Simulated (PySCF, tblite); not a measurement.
# C₅H₇OP₃: geometry, infrared bands and NMR shifts

Aim: predict the infrared bands and NMR shifts of C₅H₇OP₃ (`COc1pcpc(C)p1`).

The runs use tblite 0.8.0 and PySCF 2.14.0, with density-fitted response routines of our own; the level of theory stands in each step. All values are computed, except where a source is named. Atoms count from 0, in the outputs and in this text.

### Step 1. The molecule as given

16 atoms, charge 0, multiplicity 1; geometry from: force field or distance geometry start.

Bonds of the start (Å): C0–O1 1.42, O1–C2 1.38, C2–P3 1.87, P3–C4 1.84, C4–P5 1.84, P5–C6 1.85, C6–C7 1.50, C6–P8 1.85, P8–C2 1.85, C0–H9 1.11, C0–H10 1.09, C0–H11 1.10, C4–H12 1.09, C7–H13 1.09, C7–H14 1.09, C7–H15 1.09.

### Step 2. Relaxing the molecule with GFN2-xTB

The job: settings as JSON, then the geometry in Å.

```
{"job": {"kind": "relax", "xc": "GFN2-xTB", "basis": "xTB"}, "charge": 0, "multiplicity": 1}
C     -2.593400    -1.414700     0.140800
O     -1.592400    -0.419200     0.297000
C     -0.848800    -0.356400    -0.861700
P     -1.117800     1.117200    -1.986100
C     -0.002100     2.212800    -1.010600
P      1.802400     1.876000    -1.039200
C      1.714400     0.274200    -0.117500
C      2.560600     0.048200     1.102100
P      0.824700    -1.146200    -0.912400
H     -3.184300    -1.457800     1.074000
H     -2.170800    -2.404300    -0.035200
H     -3.291500    -1.149600    -0.669000
H     -0.423800     2.866000    -0.247000
H      2.664100     0.962600     1.679600
H      2.101400    -0.701000     1.755100
H      3.549600    -0.298800     0.818700
```

Launch:

```bash
$ OMP_NUM_THREADS=1 python probes_run.py task.json out
```

One launch serves the whole session: the jobs run in the order shown.

**Question.** This job is followed by: GFN2-xTB harmonic vibrations, gas phase; GIAO PBE0/pcSseg-1 NMR shielding, non-relativistic, gas phase. What will the session give for the following? strongest single infrared mode (GFN2-xTB); zero-point energy (GFN2-xTB); 13C shifts against TMS (PBE0/pcSseg-1); 1H shifts against TMS (PBE0/pcSseg-1); 17O shifts against H2O (PBE0/pcSseg-1); 31P shifts against H3PO4 (PBE0/pcSseg-1).

**Answer**, as computed:

| quantity | value |
| --- | --- |
| strongest single infrared mode (GFN2-xTB) | 1306 cm⁻¹, 261 km/mol |
| zero-point energy (GFN2-xTB) | 68.6 kcal/mol |
| 13C shifts against TMS (PBE0/pcSseg-1) | 232.6, 132.1, 72.0, 60.6, 25.1 ppm |
| 1H shifts against TMS (PBE0/pcSseg-1) | 4.05, 3.65, 3.35, 3.34, 3.31, 2.62, 2.39 ppm |
| 17O shifts against H2O (PBE0/pcSseg-1) | 54.3 ppm |
| 31P shifts against H3PO4 (PBE0/pcSseg-1) | 344.9, -16.8, -36.8 ppm |

In words: Relaxing lowered the energy by 5.581 eV in 117 steps; the close pair that moved most is C2–C4, from 2.709 to 1.479 Å. All 42 modes are real, so the xTB geometry is a minimum. The strongest single mode, at 1306 cm⁻¹, moves mainly C2. Unscaled tight-binding wavenumbers are off by several per cent, some by more. Its intensities can rank the bands wrongly. The structure rearranged or came apart on optimisation; the results belong to the end geometry, not to the formula as drawn. Shifts at one fixed geometry are not the observed spectrum, which averages over the motion. At PBE0/pcSseg-1: The widest tensor belongs to P3: span 1281 ppm, with a paramagnetic part of -632 ppm.

Wall time with 16 atoms in the input: PBE0/pcSseg-1 NMR shielding in PySCF, 72 s, on one thread of Arm Neoverse N1. The times give a sense of scale. The hosts were shared, so the times are rough.
